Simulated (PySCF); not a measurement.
# OsCl₄+: ligand-field states, part 3 of 3

PySCF 2.14.0. Atoms count from 0. Earlier steps stand in the parts before.

## 8. Ligand-field states: state-averaged CASSCF (angle to the S4 axis at 80°)

The job: settings as JSON, then the geometry in Å.

```
{"job": {"kind": "lf", "basis": {"metal": "x2c-TZVPall", "ligand": "x2c-SVPall"}, "nevpt": true, "reuse": true}, "charge": 1, "metal": "Os", "open_shell": "d3"}
Os     0.000000     0.000000     0.000000
Cl     1.507629     1.507629     0.375948
Cl    -1.507629    -1.507629     0.375948
Cl    -1.507629     1.507629    -0.375948
Cl     1.507629    -1.507629    -0.375948
```

Level: state-averaged CASSCF of the metal d shell, SC-NEVPT2 on the averaged canonical orbitals, state-interaction spin-orbit coupling.

Log:

```text
basis functions 153, electrons 143, active (3e, 5o)
start from the orbitals of the previous structure
stage 1: DIIS on the effective Fock matrix, level shift 0.30
cycle   1  E = -19091.7075944722  dE = -1.909e+04  max|g| = 1.106e+02
cycle   2  E = -19094.0208645529  dE = -2.313e+00  max|g| = 6.152e-01
cycle   3  E = -19094.7351832243  dE = -7.143e-01  max|g| = 4.880e-01
cycle   4  E = -19094.2331649646  dE =  5.020e-01  max|g| = 2.374e-01
cycle   5  E = -19094.2838677123  dE = -5.070e-02  max|g| = 2.471e-01
cycle   6  E = -19094.2932390436  dE = -9.371e-03  max|g| = 1.649e-01
cycle   7  E = -19094.3622890144  dE = -6.905e-02  max|g| = 2.788e-01
cycle   8  E = -19094.4383134030  dE = -7.602e-02  max|g| = 3.058e-01
cycle   9  E = -19094.8314155553  dE = -3.931e-01  max|g| = 3.801e-01
cycle  10  E = -19094.9134125874  dE = -8.200e-02  max|g| = 1.417e-01
cycle  11  E = -19094.9247483812  dE = -1.134e-02  max|g| = 1.020e-01
cycle  12  E = -19094.9260847965  dE = -1.336e-03  max|g| = 1.083e-01
cycle  13  E = -19094.9336956132  dE = -7.611e-03  max|g| = 8.069e-02
cycle  14  E = -19094.9369012951  dE = -3.206e-03  max|g| = 6.443e-02
cycle  15  E = -19094.9392172156  dE = -2.316e-03  max|g| = 4.806e-02
stage 2: quasi-Newton rotations from the point of smallest gradient
cycle  18  E = -19094.9417072185  dE = -2.490e-03  max|g| = 1.871e-02
cycle  19  E = -19094.9423949000  dE = -6.877e-04  max|g| = 7.229e-03
cycle  20  E = -19094.9426145630  dE = -2.197e-04  max|g| = 3.256e-03
cycle  21  E = -19094.9426587619  dE = -4.420e-05  max|g| = 2.015e-03
cycle  22  E = -19094.9426683516  dE = -9.590e-06  max|g| = 5.065e-04
cycle  23  E = -19094.9426692242  dE = -8.726e-07  max|g| = 1.816e-04
cycle  24  E = -19094.9426693596  dE = -1.354e-07  max|g| = 8.802e-05
cycle  25  E = -19094.9426693755  dE = -1.593e-08  max|g| = 2.349e-05
cycle  26  E = -19094.9426693769  dE = -1.346e-09  max|g| = 7.473e-06
converged average energy = -19094.9426693769

 mult deg   label        CASSCF/cm-1   NEVPT2/cm-1
   2   1   2B1                 0.0           0.0
   4   2   4E              -2185.1        6332.2
   2   2   2E               4263.4        7874.0
   4   1   4A2             -1087.3        9033.8
   2   1   2A1              6103.5       12126.1
   2   2   2E               9171.3       13079.4
   2   2   2E               6083.3       13305.6
   2   1   2B1              6833.9       14753.0
   2   1   2A2              8676.7       16051.0
   2   1   2B2             11365.9       18011.7
   4   1   4B2              7836.8       22076.3
   2   1   2A1             13341.4       23813.8
   2   1   2A1             20773.0       25259.7
   2   1   2B2             17973.8       28058.2
   2   2   2E              17734.6       28647.1
   2   1   2A2             21427.1       30938.1
   2   2   2E              25557.4       33634.1
   2   1   2B1             26988.5       34119.6
   2   1   2B2             36585.8       36567.3
   4   1   4A2             35487.2       41459.6
   4   2   4E              34749.4       42305.1
   2   1   2A2             41183.8       46893.9
   2   1   2A2             44067.1       48457.1
   2   2   2E              43612.9       48480.0
   2   2   2E              45343.7       49271.9
   4   1   4B1             46203.8       57146.9
   4   2   4E              51333.6       59491.6
   2   1   2A2             54696.2       61487.7
   2   1   2B1             54849.0       62649.6
   2   2   2E              57499.7       64333.3
   2   1   2A1             59747.3       64765.3
   2   2   2E              60233.3       65595.5
   2   1   2B2             60673.0       65933.3
   2   1   2B2             70533.3       71672.0
   2   1   2A1             80091.3       82130.9
   2   2   2E              96741.4       97700.9
   2   1   2B1            101382.4      100971.3

spin-orbit levels / cm-1
      0.00  x2  2B1 0.73 4E 0.18 2E 0.04
   7217.37  x2  4E 0.52 4A2 0.23 2E 0.12
   7594.70  x2  4E 0.75 4A2 0.17 2E 0.05
   8498.40  x2  4E 0.71 2E 0.15 2B1 0.09
   8778.23  x2  2E 0.47 4E 0.45
   8822.03  x2  4A2 0.29 2E 0.28 4E 0.21
   9360.46  x2  4E 0.74 2E 0.17
  12549.77  x2  4A2 0.58 2E 0.11 2E 0.10
  13168.18  x2  4A2 0.34 2E 0.30 2E 0.20
  14468.29  x2  2A1 0.32 2E 0.23 2E 0.23
  14476.23  x2  2E 0.63 2B1 0.14 2E 0.14
  15035.14  x2  2E 0.52 2A1 0.32 4A2 0.06
  15758.58  x2  2E 0.59 2A1 0.16 2E 0.06
  16386.54  x2  2E 0.40 2E 0.23 4A2 0.15
  17942.56  x2  2B1 0.67 2E 0.20 2E 0.03
  19469.04  x2  2A2 0.86 2E 0.07
  21160.37  x2  2B2 0.89 2E 0.04
  25148.21  x2  4B2 0.81 2A1 0.05 2E 0.05
  25281.50  x2  4B2 0.91 4E 0.03
  26794.82  x2  2A1 0.82 2E 0.04 4B2 0.04
  28815.49  x2  2A1 0.85 2E 0.03
  30119.94  x2  2B2 0.55 2E 0.31 2B1 0.03
  32107.75  x2  2E 0.87 2E 0.06
  32502.95  x2  2E 0.52 2B2 0.35 2E 0.04
  33212.62  x2  2A2 0.79 2E 0.14
  36636.64  x2  2E 0.49 2B1 0.39 2E 0.05
  37723.27  x2  2B2 0.75 4E 0.19
  38084.20  x2  2E 0.68 2A2 0.17 2A1 0.05
  38854.13  x2  2B1 0.49 2E 0.41
  42505.55  x2  4A2 0.64 4E 0.31
```

Run time: 17 s. Hardware: 1 thread of Intel Xeon 6975P-C, shared host; peak memory 0.41 GiB.

Warnings kept with the result: an active orbital is not mainly the metal shell.

An active orbital is only 52 % metal, under the run's own bar for a metal shell, so levels, ζ, ground spin and magnetism of this run may not be those of the metal's shell and are not read here.

## 9. Ligand-field states: state-averaged CASSCF (angle to the S4 axis at 90°)

The job: settings as JSON, then the geometry in Å.

```
{"job": {"kind": "lf", "basis": {"metal": "x2c-TZVPall", "ligand": "x2c-SVPall"}, "nevpt": true, "reuse": true}, "charge": 1, "metal": "Os", "open_shell": "d3"}
Os     0.000000     0.000000     0.000000
Cl     1.530886     1.530886     0.000000
Cl    -1.530886    -1.530886     0.000000
Cl    -1.530886     1.530886     0.000000
Cl     1.530886    -1.530886     0.000000
```

Level: state-averaged CASSCF of the metal d shell, SC-NEVPT2 on the averaged canonical orbitals, state-interaction spin-orbit coupling.

Log:

```text
basis functions 153, electrons 143, active (3e, 5o)
start from the orbitals of the previous structure
stage 1: DIIS on the effective Fock matrix, level shift 0.30
cycle   1  E = -19089.8352067996  dE = -1.909e+04  max|g| = 1.581e+02
cycle   2  E = -19093.7722824911  dE = -3.937e+00  max|g| = 9.685e-01
cycle   3  E = -19094.5620042033  dE = -7.897e-01  max|g| = 6.302e-01
cycle   4  E = -19094.3105956249  dE =  2.514e-01  max|g| = 1.922e-01
cycle   5  E = -19094.3682965010  dE = -5.770e-02  max|g| = 2.161e-01
cycle   6  E = -19094.5440236135  dE = -1.757e-01  max|g| = 2.995e-01
cycle   7  E = -19094.6291074488  dE = -8.508e-02  max|g| = 3.285e-01
cycle   8  E = -19094.6729278447  dE = -4.382e-02  max|g| = 3.223e-01
cycle   9  E = -19094.7067295368  dE = -3.380e-02  max|g| = 2.862e-01
cycle  10  E = -19094.7348456936  dE = -2.812e-02  max|g| = 2.645e-01
...
cycle  40  E = -19094.9037090493  dE = -3.709e-03  max|g| = 1.027e-02
cycle  41  E = -19094.9043048856  dE = -5.958e-04  max|g| = 5.537e-03
cycle  42  E = -19094.9044642839  dE = -1.594e-04  max|g| = 2.535e-03
cycle  43  E = -19094.9044933698  dE = -2.909e-05  max|g| = 1.559e-03
cycle  44  E = -19094.9045046097  dE = -1.124e-05  max|g| = 4.650e-04
cycle  45  E = -19094.9045062648  dE = -1.655e-06  max|g| = 2.228e-04
cycle  46  E = -19094.9045066738  dE = -4.090e-07  max|g| = 1.371e-04
cycle  47  E = -19094.9045067740  dE = -1.001e-07  max|g| = 4.894e-05
cycle  48  E = -19094.9045068005  dE = -2.649e-08  max|g| = 2.785e-05
cycle  49  E = -19094.9045068063  dE = -5.879e-09  max|g| = 1.056e-05
cycle  50  E = -19094.9045068073  dE = -9.677e-10  max|g| = 4.784e-06
converged average energy = -19094.9045068073

 mult deg   label        CASSCF/cm-1   NEVPT2/cm-1
   2   1   2B2g                0.0           0.0
   2   1   2B2g            -2480.5        3921.9
   4   2   4Eg             -7029.4        4533.4
   2   2   2Eg              -127.4        5394.8
   4   1   4A2g            -8794.6        6210.6
   2   2   2Eg              3914.7        6859.2
   2   1   2A1g             2970.9       10880.5
   2   2   2Eg              1143.2       11453.6
   2   1   2A2g             -201.7       13657.6
   2   1   2B1g             5464.6       14803.4
   2   1   2A1g             9118.1       23579.3
   4   1   4B1g             4771.5       27000.8
   2   1   2A1g            15323.8       27103.9
   2   2   2Eg             13580.9       31169.5
   2   1   2B1g            13671.7       32655.8
   2   1   2B1g            38672.6       33558.8
   2   1   2A2g            19669.4       36411.2
   2   1   2B2g            24865.2       38883.4
   2   2   2Eg             23848.5       39477.1
   4   2   4Eg             34423.3       45627.5
   4   1   4A2g            37206.2       45630.4
   2   1   2A2g            43098.8       51140.0
   2   2   2Eg             42406.9       51391.0
   2   2   2Eg             43397.2       52245.9
   2   1   2A2g            45066.7       52547.0
   4   1   4B2g            48263.1       67017.6
   2   1   2A2g            55971.6       70468.3
   2   1   2B2g            56222.2       71852.1
   4   2   4Eg             56293.2       71982.8
   2   1   2A1g            63222.5       75231.3
   2   2   2Eg             62339.9       76758.8
   2   1   2B1g            65730.8       76973.0
   2   2   2Eg             64514.0       77557.4
   2   1   2B1g            75894.0       85008.8
   2   1   2A1g            86204.4       91965.4
   2   2   2Eg            107139.6      115851.4
   2   1   2B2g           114543.6      121643.7

spin-orbit levels / cm-1
      0.00  x2  2B2g 0.36 4Eg 0.27 2B2g 0.20
   2685.65  x2  2B2g 0.56 2B2g 0.25 4Eg 0.12
   4669.07  x2  4A2g 0.35 4Eg 0.30 2Eg 0.20
   4988.32  x2  4Eg 0.57 4A2g 0.28 2Eg 0.10
   5774.03  x2  4Eg 0.42 2Eg 0.41 4A2g 0.08
   6262.59  x2  4Eg 0.50 2Eg 0.42 2A2g 0.03
   7061.71  x2  4Eg 0.68 2Eg 0.24 2A1g 0.03
   8111.09  x2  2Eg 0.37 4Eg 0.36 2B2g 0.18
   8504.02  x2  2Eg 0.49 4Eg 0.25 2Eg 0.18
   9141.81  x2  4A2g 0.37 2B2g 0.19 2Eg 0.16
  10206.70  x2  4A2g 0.59 2Eg 0.15 4Eg 0.15
  12215.31  x2  2Eg 0.26 2Eg 0.22 2Eg 0.16
  13179.51  x2  2A1g 0.70 2Eg 0.20 4Eg 0.04
  13451.75  x2  2Eg 0.61 2A1g 0.18 2A2g 0.08
  13697.70  x2  2Eg 0.68 4A2g 0.10 2Eg 0.09
  16720.36  x2  2A2g 0.84 2Eg 0.11
  17611.66  x2  2B1g 0.89 2Eg 0.05
  26340.81  x2  2A1g 0.86 4Eg 0.04 2Eg 0.03
  29109.83  x2  4B1g 0.74 2A1g 0.19
  29304.91  x2  4B1g 0.90 2Eg 0.03
  30018.28  x2  2A1g 0.76 4B1g 0.17
  32927.92  x2  2Eg 0.67 2B1g 0.20 4B1g 0.05
  34834.77  x2  2Eg 0.90
  35170.08  x2  2B1g 0.89 4Eg 0.07
  35741.93  x2  2B1g 0.74 2Eg 0.21
  38188.91  x2  2A2g 0.77 2Eg 0.19
  41033.32  x2  2B2g 0.62 2Eg 0.34
  42622.81  x2  2Eg 0.71 2A2g 0.19
  44074.58  x2  2Eg 0.62 2B2g 0.31
  46236.97  x2  4A2g 0.58 4Eg 0.39
```

Wall time 26 s (1 thread of Intel Xeon 6975P-C, shared host); peak memory 0.41 GiB.

Warnings kept with the result: an active orbital is not mainly the metal shell; spin Hamiltonian not valid, low-lying orbital states.

An active orbital is only 56 % metal, under the run's own bar for a metal shell, so levels, ζ, ground spin and magnetism of this run may not be those of the metal's shell and are not read here.

## 10. What came out

What follows sums up all 3 parts.

| quantity | value |
| --- | --- |
| ligand-field states | no level gives a usable value |

What this shows: Steps 2, 3, 4, 5, 6, 7, 8, 9 are set aside: its active space failed the test for the metal's shell.
